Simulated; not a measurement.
# YTlO2: how the settings move a single-point run

Aim: see which settings change the result for YTlO2, by how much, and at what cost. The cell is built on a prototype (ordering on rocksalt) and needn't be the phase found in nature.

Method: reference: DFT, PBE, plane waves, PAW.

2 further runs of the same task are left out: 2 for a known fault of the program. Runs told in other sessions of the task aren't counted.

### Step 1. The system as given

The structure is tetragonal, space group P4/mmm (No. 123). Conventional cell: a = 3.592 Å, b = 3.592 Å, c = 4.944 Å, α = 90.00°, β = 90.00°, γ = 90.00°. Tl (site symmetry 4/mmm) has 6 O at 2.47 to 2.54 Å in its first shell of neighbours. O (site symmetry 4/mmm) is surrounded by 2 Tl at 2.47 Å and 4 Y at 2.54 Å. Around Y (site symmetry 4/mmm) lie 6 O at 2.47 to 2.54 Å. O (site symmetry 4/mmm) has 2 Y at 2.47 Å and 4 Tl at 2.54 Å in its first shell of neighbours.

Structure file:

```
CELL_PARAMETERS angstrom
3.59156 0.00000 0.00000
0.00000 3.59156 0.00000
0.00000 0.00000 4.94393
ATOMIC_POSITIONS crystal
Tl 0.00000 0.00000 0.00000
O 0.00000 0.00000 0.50000
Y 0.50000 0.50000 0.50000
O 0.50000 0.50000 0.00000
```

### Step 2. The reference run

input.yaml

```yaml
crystal:
  lattice:
    - [3.5915585706, 0.0, 0.0]
    - [0.0, 3.5915585706, 0.0]
    - [0.0, 0.0, 4.9439349057]
  atoms:
    - { symbol: Tl, position: [0.0, 0.0, 0.0] }
    - { symbol: O, position: [0.0, 0.0, 0.5] }
    - { symbol: "Y", position: [0.5, 0.5, 0.5] }
    - { symbol: O, position: [0.5, 0.5, 0.0] }
kpoints:
  mp_grid: { grid: [6, 6, 4] }
hamiltonian:
  xc: pbe
scf:
  occupations: { method: fermi_dirac, width: 0.02 }
  n_extra_bands: 5
output:
  forces: true
  stress: true
  eigenvalues: true
```

On the command line:

```
> dft run input.yaml --threads 4 --pin off --max-ram 3686MiB --backend cpu --events-out ev --progress --plain --runs-dir out
```

### Step 3. Changed: dr2_threshold 1.0e-12

input.yaml: that of step 2 with these lines changed.

```diff
@@ -17,2 +17,4 @@
   n_extra_bands: 5
+  convergence: { dr2_threshold: 1.0e-12 }
+  max_iter: 88
 output:
```

### Step 4. Variant: occupations.method gaussian, occupations.width 0.05

input.yaml: that of step 2 with these lines changed.

```diff
@@ -15,3 +15,3 @@
 scf:
-  occupations: { method: fermi_dirac, width: 0.02 }
+  occupations: { method: gaussian, width: 0.05 }
   n_extra_bands: 5
```

### Step 5. Variant: mp_grid.shift [0, 0, 0.5]

input.yaml: that of step 2 with these lines changed.

```diff
@@ -11,3 +11,3 @@
 kpoints:
-  mp_grid: { grid: [6, 6, 4] }
+  mp_grid: { grid: [6, 6, 4], shift: [0, 0, 0.5] }
 hamiltonian:
```

### Step 6. Variant: ecutwfc 250

input.yaml: that of step 2 with these lines changed.

```diff
@@ -21 +21,3 @@
   eigenvalues: true
+basis:
+  ecutwfc: 250
```

### Step 7. Changed: ecutwfc 500

input.yaml: that of step 2 with these lines changed.

```diff
@@ -21 +21,3 @@
   eigenvalues: true
+basis:
+  ecutwfc: 500
```

### Step 8. A further run, with the input changed

input.yaml: that of step 2 with these lines changed.

```diff
@@ -15,3 +15,3 @@
 scf:
-  occupations: { method: fermi_dirac, width: 0.02 }
+  occupations: { method: fixed }
   n_extra_bands: 5
```

(Steps that only read results are left out.)

**Question.** What will these runs give? Wanted: for each run, ending; energy change; pressure; gap; force.

The runs gave:

```tsv
run	ending	energy change	pressure (GPa)	gap (eV)	force (eV/Å)	cycles	time
reference	converged	0	2.5	0.00	0.00	6	0.78 s
1: dr2_threshold 1.0e-12	converged	0.0 meV/atom	2.5	0.00	0.00	10	0.98 s
2: occupations.method gaussian, occupations.width 0.05	converged	0.0 meV/atom (σ→0)	2.5	0.00	0.00	6	0.78 s
3: mp_grid.shift [0, 0, 0.5]	converged	+4.1 meV/atom	2.5	0.00	0.00	6	0.63 s
4: ecutwfc 250	converged	+1.09 eV/atom	3.5	0.00	0.00	7	0.55 s
5: ecutwfc 500	converged	-3.0 meV/atom	2.6	0.00	0.00	6	0.96 s
6: occupations.method fixed, width left out	converged	+77.6 meV/atom (σ→0)	5.5	0.00	0.00	9	1 s
```

Residual by cycle in the longest SCF loop of each run; runs are numbered as in the table. The quantity is the density residual dr2, in eV.

```tsv
cycle	reference	run 1	run 2	run 3	run 4	run 5	run 6
1	0.0118	0.0118	0.0117	0.00954	0.602	0.0117	0.349
2	0.00257	0.00257	0.00256	0.00218	0.0554	0.00259	0.0971
3	1.8e-4	1.8e-4	1.8e-4	1.6e-4	0.00298	1.8e-4	0.0469
4	7.7e-6	7.7e-6	7.7e-6	1.1e-5	4.9e-5	9.6e-6	0.00216
5	5.1e-7	5.1e-7	5.5e-7	5.7e-7	2.2e-6	6.2e-7	5.3e-4
6	3.7e-8	3.7e-8	4.0e-8	6.0e-8	2.1e-7	3.9e-8	2.5e-4
7	-	4.6e-9	-	-	7.1e-9	-	3.4e-6
8	-	2.8e-10	-	-	-	-	2.7e-7
9	-	1.5e-11	-	-	-	-	9.0e-9
10	-	3.5e-13	-	-	-	-	-
```

What this shows: Run 6 forced a fixed filling on bands that overlap, as the log warns, so it is not on the ground state. Run 4 ran under the cutoff that the potentials recommend, as the log warns, so basis error is mixed into its values, and swamps them where the cutoff is far short.

Run times: 7 timed runs behind this (inputs of 4 atoms) took 0.55 to 1 s of wall time each (median 0.78 s), on 4 threads of Arm Neoverse V2. For example: PBE single point, 0.78 s. The hosts were shared, and the program was a development build.
